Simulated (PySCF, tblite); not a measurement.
**C5H10GeSSi: geometry, infrared bands and NMR shifts**

Aim: predict the infrared bands and NMR shifts of C5H10GeSSi (`C#[C][GeH2][C@H]1C[SiH2]CS1`).

The runs use tblite 0.8.0 and PySCF 2.14.0, with density-fitted response routines of our own; the level of theory stands in each step. All values are computed, except where a source is named. Atoms count from 0, in the outputs and in this text.

## Step 1: Starting geometry

18 atoms, charge 0, multiplicity 1; geometry from: force field or distance geometry start.

Bonds of the start (Å): C0–C1 1.21, C1–Ge2 1.89, Ge2–C3 1.93, C3–C4 1.48, C4–Si5 1.86, Si5–C6 1.87, C6–S7 1.82, S7–C3 1.80, C0–H8 1.07, Ge2–H9 1.56, Ge2–H10 1.55, C3–H11 1.11, C4–H12 1.09, C4–H13 1.13, Si5–H14 1.47, Si5–H15 1.46, C6–H16 1.11, C6–H17 1.11.

## Step 2: Geometry optimisation with GFN2-xTB

The job: settings as JSON, then the geometry in Å.

```
{"job": {"kind": "relax", "xc": "GFN2-xTB", "basis": "xTB"}, "charge": 0, "multiplicity": 1}
C      3.524100    -0.924400    -0.340600
C      2.758100    -0.115200     0.139200
Ge     1.608300     1.144100     0.946700
C     -0.110300     1.087300     0.063500
C     -0.264600    -0.092200    -0.820700
Si    -1.453000    -1.308200    -0.059200
C     -2.686800    -0.094700     0.657000
S     -1.507000     1.185500     1.195100
H      4.177100    -1.651500    -0.774600
H      2.217500     2.568000     0.789500
H      1.533000     0.856900     2.468100
H     -0.178100     1.995400    -0.568400
H      0.692000    -0.517400    -1.106700
H     -0.798200     0.285700    -1.748400
H     -0.827300    -2.067500     1.034100
H     -2.092000    -2.157300    -1.057000
H     -3.258600    -0.517200     1.506100
H     -3.343100     0.329100    -0.130000
```

Command:

```
$ OMP_NUM_THREADS=1 python probes_run.py task.json out
```

This one command runs all jobs of the session in turn.

Standard output:

```text
step      E/eV     max force
  0    -614.44512    2.079
  1    -614.61981    2.166
  2    -614.59507    4.764
  3    -614.73095    0.584
  4    -614.75150    0.420
  5    -614.78110    0.481
  6    -614.79225    0.285
  7    -614.80161    0.201
  8    -614.80654    0.177
  9    -614.81132    0.213
 10    -614.81528    0.167
 11    -614.81786    0.133
 12    -614.81928    0.105
 13    -614.82047    0.087
 14    -614.82173    0.108
 15    -614.82306    0.123
 16    -614.82433    0.099
 17    -614.82546    0.102
 18    -614.82649    0.089
 19    -614.82747    0.073
 20    -614.82840    0.069
 21    -614.82928    0.085
 22    -614.83013    0.090
 23    -614.83092    0.081
 24    -614.83164    0.081
 25    -614.83227    0.059
 26    -614.83285    0.064
 27    -614.83344    0.070
 28    -614.83408    0.078
 29    -614.83473    0.076
 30    -614.83532    0.053
 31    -614.83584    0.057
 32    -614.83640    0.062
 33    -614.83711    0.081
 34    -614.83802    0.082
 35    -614.83913    0.101
 36    -614.84048    0.132
 37    -614.84233    0.148
 38    -614.84501    0.138
 39    -614.84891    0.161
 40    -614.85468    0.184
 41    -614.86338    0.276
 42    -614.87564    0.314
 43    -614.87101    0.576
 44    -614.89268    0.381
 45    -614.90609    0.265
 46    -614.91404    0.220
 47    -614.92381    0.257
 48    -614.92986    0.291
 49    -614.93749    0.254
 50    -614.94271    0.144
 51    -614.94634    0.180
 52    -614.94936    0.173
 53    -614.95330    0.144
 54    -614.95755    0.136
 55    -614.95991    0.120
 56    -614.96330    0.108
 57    -614.96582    0.102
 58    -614.96764    0.092
 59    -614.96905    0.101
 60    -614.97078    0.106
 61    -614.97284    0.118
 62    -614.97469    0.101
 63    -614.97592    0.082
 64    -614.97666    0.064
 65    -614.97720    0.070
 66    -614.97773    0.058
 67    -614.97847    0.053
 68    -614.97914    0.057
 69    -614.98009    0.060
 70    -614.98118    0.069
 71    -614.98237    0.069
 72    -614.98347    0.081
 73    -614.98447    0.088
 74    -614.98555    0.084
 75    -614.98686    0.083
 76    -614.98828    0.087
 77    -614.98965    0.085
 78    -614.99096    0.087
 79    -614.99224    0.083
 80    -614.99361    0.087
 81    -614.99496    0.101
 82    -614.99607    0.116
 83    -614.99724    0.080
 84    -614.99821    0.090
 85    -614.99886    0.098
 86    -614.99980    0.085
 87    -615.00098    0.077
 88    -615.00238    0.079
 89    -615.00354    0.076
 90    -615.00436    0.082
 91    -615.00512    0.095
 92    -615.00585    0.078
 93    -615.00656    0.078
 94    -615.00712    0.064
 95    -615.00759    0.055
 96    -615.00786    0.050
 97    -615.00852    0.063
 98    -615.00906    0.056
 99    -615.00956    0.055
100    -615.00986    0.037
101    -615.01001    0.029
102    -615.01007    0.027
103    -615.01013    0.023
104    -615.01020    0.032
105    -615.01027    0.041
106    -615.01034    0.019
107    -615.01039    0.012
108    -615.01041    0.010
```

Along the way: (not every step is listed) (the energy doesn't fall at every step)

```csv
step,energy from step 0 (eV),largest force (eV/Å)
0,0.0000,2.0788
1,-0.1747,2.1659
2,-0.1499,4.7636
3,-0.2858,0.5838
4,-0.3064,0.4195
5,-0.3360,0.4813
6,-0.3471,0.2845
7,-0.3565,0.2010
8,-0.3614,0.1769
17,-0.3803,0.1021
26,-0.3877,0.0635
35,-0.3940,0.1013
44,-0.4476,0.3808
53,-0.5082,0.1442
62,-0.5296,0.1013
71,-0.5372,0.0693
80,-0.5485,0.0875
89,-0.5584,0.0760
98,-0.5639,0.0565
103,-0.5650,0.0234
104,-0.5651,0.0320
105,-0.5652,0.0411
106,-0.5652,0.0192
107,-0.5653,0.0119
108,-0.5653,0.0102
```

Close pairs (by a distance rule), those that changed most:

| bond | before (Å) | after (Å) | change (Å) |
| --- | --- | --- | --- |
| Ge2–C3 | 1.933 | 1.990 | +0.057 |
| Ge2–H9 | 1.557 | 1.501 | -0.056 |
| Ge2–H10 | 1.550 | 1.502 | -0.048 |
| C4–H13 | 1.135 | 1.093 | -0.042 |
| C4–Si5 | 1.863 | 1.903 | +0.040 |
| C3–C4 | 1.482 | 1.520 | +0.038 |
| Si5–C6 | 1.873 | 1.911 | +0.038 |
| C3–S7 | 1.800 | 1.830 | +0.029 |

The final coordinates are the input of the step that follows.

## Step 3: Harmonic vibrations with GFN2-xTB

The job: settings as JSON, then the geometry in Å.

```
{"job": {"kind": "ir", "xc": "GFN2-xTB", "basis": "xTB"}, "charge": 0, "multiplicity": 1}
C      3.575249    -0.756617    -0.085764
C      2.696904    -0.088449     0.393264
Ge     1.234279     0.938968     1.043762
C     -0.125028     1.132642    -0.396952
C     -0.359706    -0.131694    -1.207985
Si    -1.459046    -1.283345    -0.164981
C     -2.216428     0.032899     0.995028
S     -1.704399     1.663219     0.359038
H      4.358228    -1.338622    -0.482688
H      1.736614     2.282814     1.485456
H      0.695470     0.219249     2.246969
H      0.163064     1.970797    -1.037555
H      0.601073    -0.582810    -1.466532
H     -0.861168     0.123594    -2.144888
H     -0.668625    -2.241120     0.614887
H     -2.492570    -1.919155    -0.979714
H     -1.879386    -0.054596     2.027536
H     -3.303284     0.038543     0.995184
```

Standard output:

```text
mode    cm-1     km/mol
  1      17.8      0.25
  2      62.3      0.60
  3      77.0      0.60
  4     112.7      1.18
  5     149.8      4.66
  6     199.9      1.20
  7     225.7      0.37
  8     273.2     12.50
  9     331.9     11.41
 10     387.1     28.30
 11     447.6     25.00
 12     484.3     38.98
 13     510.8     54.46
 14     535.6      6.52
 15     553.8     35.05
 16     630.1     66.90
 17     637.5     32.43
 18     659.2     47.95
 19     677.1     11.79
 20     682.5     76.48
 21     693.9     76.29
 22     707.0    188.77
 23     725.7     54.12
 24     746.7    155.43
 25     756.2    193.56
 26     770.7      6.34
 27     808.2     78.87
 28     828.4    186.05
 29    1035.0     19.94
 30    1041.0      0.37
 31    1101.8     11.78
 32    1139.4      3.93
 33    1152.4      3.97
 34    1166.6      4.52
 35    1265.9      4.88
 36    1443.4      3.11
 37    1462.1      2.63
 38    1967.6    207.31
 39    2020.9    426.86
 40    2181.2     13.57
 41    2242.8    266.46
 42    2287.1    331.49
 43    2920.3     25.28
 44    2948.3     40.15
 45    2960.8      7.57
 46    2964.1     29.42
 47    3016.4     10.58
 48    3342.6      0.00
```

The strongest bands and the atoms that carry them (share of the mass-weighted mode):

```
cm⁻¹  km/mol                                 atoms
 707   188.8                     H10 28 %, C3 21 %
 747   155.4  C6 23 %, Si5 17 %, C4 16 %, H15 11 %
 756   193.6                    H14 41 %, H15 25 %
 828   186.1                     H10 43 %, H9 43 %
1968   207.3                     H10 58 %, H9 42 %
2021   426.9                     H9 57 %, H10 41 %
2243   266.5                              H14 97 %
2287   331.5                              H15 97 %
```

## Step 4: Nuclear shieldings: PBE0/pcSseg-1

Same as in step 3 but for these lines:

```diff
@@ -1,2 +1,2 @@
-{"job": {"kind": "ir", "xc": "GFN2-xTB", "basis": "xTB"}, "charge": 0, "multiplicity": 1}
+{"job": {"kind": "nmr", "xc": "PBE0", "basis": "pcSseg-1"}, "charge": 0, "multiplicity": 1}
 C      3.575249    -0.756617    -0.085764
```

Level: GIAO PBE0/pcSseg-1 NMR shielding, non-relativistic, gas phase.

Standard output:

```text
coarse grid: 70768 points
cycle   1  E = -2960.0396172189  dE =  1.516e-01  |g| = 9.556e-01  |ddm| = 4.221e+00
cycle   2  E = -2960.0151763413  dE =  2.444e-02  |g| = 9.806e-01  |ddm| = 1.297e+00
cycle   3  E = -2960.1299394539  dE = -1.148e-01  |g| = 9.751e-02  |ddm| = 7.569e-01
cycle   4  E = -2960.1310448980  dE = -1.105e-03  |g| = 5.385e-02  |ddm| = 1.423e-01
cycle   5  E = -2960.1317339890  dE = -6.891e-04  |g| = 1.520e-02  |ddm| = 5.743e-02
cycle   6  E = -2960.1317867721  dE = -5.278e-05  |g| = 5.622e-03  |ddm| = 1.696e-02
cycle   7  E = -2960.1317941957  dE = -7.424e-06  |g| = 1.335e-03  |ddm| = 5.093e-03
final grid: 146472 points
cycle   8  E = -2960.1318875760  dE =  5.891e-07  |g| = 2.059e-03  |ddm| = 3.938e-03
cycle   9  E = -2960.1318850287  dE =  2.547e-06  |g| = 3.763e-03  |ddm| = 4.918e-03
cycle  10  E = -2960.1318886174  dE = -3.589e-06  |g| = 4.994e-04  |ddm| = 2.988e-03
cycle  11  E = -2960.1318886804  dE = -6.303e-08  |g| = 7.970e-05  |ddm| = 4.934e-04
cycle  12  E = -2960.1318886821  dE = -1.665e-09  |g| = 8.459e-06  |ddm| = 1.017e-04
cycle  13  E = -2960.1318886821  dE = -3.638e-12  |g| = 2.560e-06  |ddm| = 9.413e-06
converged SCF energy = -2960.1318886821

GIAO shielding tensors (ppm)
atom      isotropic    diamagn.    paramagn.     s11        s22        s33       span
  0 C       83.488     259.687    -176.198     -3.017     -0.381    253.863    256.880
  1 C       99.448     268.029    -168.581     -0.299      6.273    292.369    292.668
  2 Ge    1542.505    2754.266   -1211.760   1462.631   1533.074   1631.811    169.179
  3 C      146.121     249.960    -103.839    116.166    153.095    169.103     52.937
  4 C      167.084     251.120     -84.036    145.529    161.773    193.950     48.421
  5 Si     371.671     879.391    -507.720    281.338    399.922    433.752    152.415
  6 C      173.606     255.258     -81.652    147.707    174.234    198.876     51.169
  7 S      472.068    1055.971    -583.904    248.983    473.646    693.575    444.592
  8 H       29.906      33.146      -3.240     24.269     24.595     40.852     16.583
  9 H       27.620      27.612       0.008     20.209     22.775     39.877     19.668
 10 H       27.654      28.699      -1.046     20.390     25.014     37.556     17.166
 11 H       28.572      31.111      -2.539     24.580     25.494     35.640     11.060
 12 H       29.597      32.243      -2.646     23.145     29.003     36.643     13.498
 13 H       30.146      30.632      -0.485     24.491     26.997     38.951     14.461
 14 H       27.197      29.179      -1.983     23.546     25.118     32.927      9.381
 15 H       27.300      29.023      -1.723     23.057     24.600     34.241     11.184
 16 H       29.405      30.772      -1.367     23.667     26.817     37.732     14.065
 17 H       29.831      29.330       0.501     23.917     26.550     39.027     15.110
```

Wall time 31 s (1 thread of AMD EPYC 9B45, shared host); peak memory 0.96 GiB.

The references, computed at this level on geometries of the same kind, shield at (ppm): 1H TMS 31.72, 13C TMS 186.9, 29Si TMS 349.2, 33S CS2 504, 73Ge GeMe4 1331. Their shielding less the atom's gives the shift. The references are single molecules in the gas phase.

| atoms | environment | σ (ppm) | δ (ppm) |
| --- | --- | --- | --- |
| C0 | terminal alkyne carbon | 83.5 | 103.4 |
| C1 | alkyne carbon | 99.4 | 87.5 |
| C3 | sp3 CH bonded to Ge and S | 146.1 | 40.8 |
| C4 | sp3 CH2 bonded to Si | 167.1 | 19.8 |
| C6 | sp3 CH2 bonded to S and Si | 173.6 | 13.3 |
| H14 | hydrogen on a silicon bonded to 2 C, in a 5-membered ring | 27.20 | 4.52 |
| H15 | hydrogen on a silicon bonded to 2 C, in a 5-membered ring | 27.30 | 4.42 |
| H9 | hydrogen on a germanium bonded to 2 C | 27.62 | 4.10 |
| H10 | hydrogen on a germanium bonded to 2 C | 27.65 | 4.06 |
| H11 | hydrogen on an sp3 CH bonded to Ge and S | 28.57 | 3.15 |
| H16 | hydrogen on an sp3 CH2 bonded to S and Si | 29.41 | 2.31 |
| H12 | hydrogen on an sp3 CH2 bonded to Si | 29.60 | 2.12 |
| H17 | hydrogen on an sp3 CH2 bonded to S and Si | 29.83 | 1.89 |
| H8 | hydrogen on a terminal alkyne carbon | 29.91 | 1.81 |
| H13 | hydrogen on an sp3 CH2 bonded to Si | 30.15 | 1.57 |
| Ge2 | germanium bonded to 2 C, 2 H | 1543 | -212 |
| Si5 | silicon bonded to 2 C, 2 H, in a 5-membered ring | 371.7 | -22.5 |
| S7 | sulfide sulfur | 472 | 32 |

Charges from the same density, by scheme (e):

```
atoms  Mulliken    IAO  Hirshfeld  ESP fit
   C0     -0.30  -0.20      -0.10    -0.37
   C1     -0.16  -0.30      -0.16    -0.09
  Ge2      0.62   0.64       0.34     0.20
   C3     -0.62  -0.41      -0.10    -0.17
   C4     -0.43  -0.54      -0.17    -0.31
  Si5      0.66   0.74       0.34     0.37
   C6     -0.62  -0.63      -0.17    -0.39
   S7      0.02   0.08      -0.01    -0.19
```

Mayer bond orders: C0–C1 2.68, C1–Ge2 0.78, Ge2–C3 0.85, C3–C4 0.97, C4–Si5 0.92, Si5–C6 0.86, C6–S7 0.97, S7–C3 0.97.

Ring of atoms C3, C4, Si5, C6, S7: NICS(0) -6.6, NICS(1) -4.4, NICS(1)zz -6.2 ppm (means of both faces).

## Step 5: What came out

| quantity | value |
| --- | --- |
| strongest single infrared mode (GFN2-xTB) | 2021 cm⁻¹, 427 km/mol |
| zero-point energy (GFN2-xTB) | 76.3 kcal/mol |
| 13C shifts against TMS (PBE0/pcSseg-1) | 103.4, 87.5, 40.8, 19.8, 13.3 ppm |
| 1H shifts against TMS (PBE0/pcSseg-1) | 4.52, 4.42, 4.10, 4.06, 3.15, 2.31, 2.12, 1.89, 1.81, 1.57 ppm |
| 73Ge shifts against GeMe4 (PBE0/pcSseg-1) | -212 ppm |
| 29Si shifts against TMS (PBE0/pcSseg-1) | -22.5 ppm |
| 33S shifts against CS2 (PBE0/pcSseg-1) | 32 ppm |

**Reading.** Over 108 steps the energy fell by 0.565 eV; of the close pairs, Ge2–C3 changed most, 1.933 to 1.990 Å. No mode is imaginary among the 48: a minimum at this level. The strongest single mode, at 2021 cm⁻¹, moves mainly H9 and H10. GFN2-xTB is a fitted tight-binding method: band positions and strengths are rough. Its intensities can rank the bands wrongly. At PBE0/pcSseg-1: Shielding is most anisotropic at S7 (span 445 ppm, paramagnetic term -584 ppm). Spin-orbit coupling is left out, which matters for shieldings and couplings at and beside the heavy atoms.
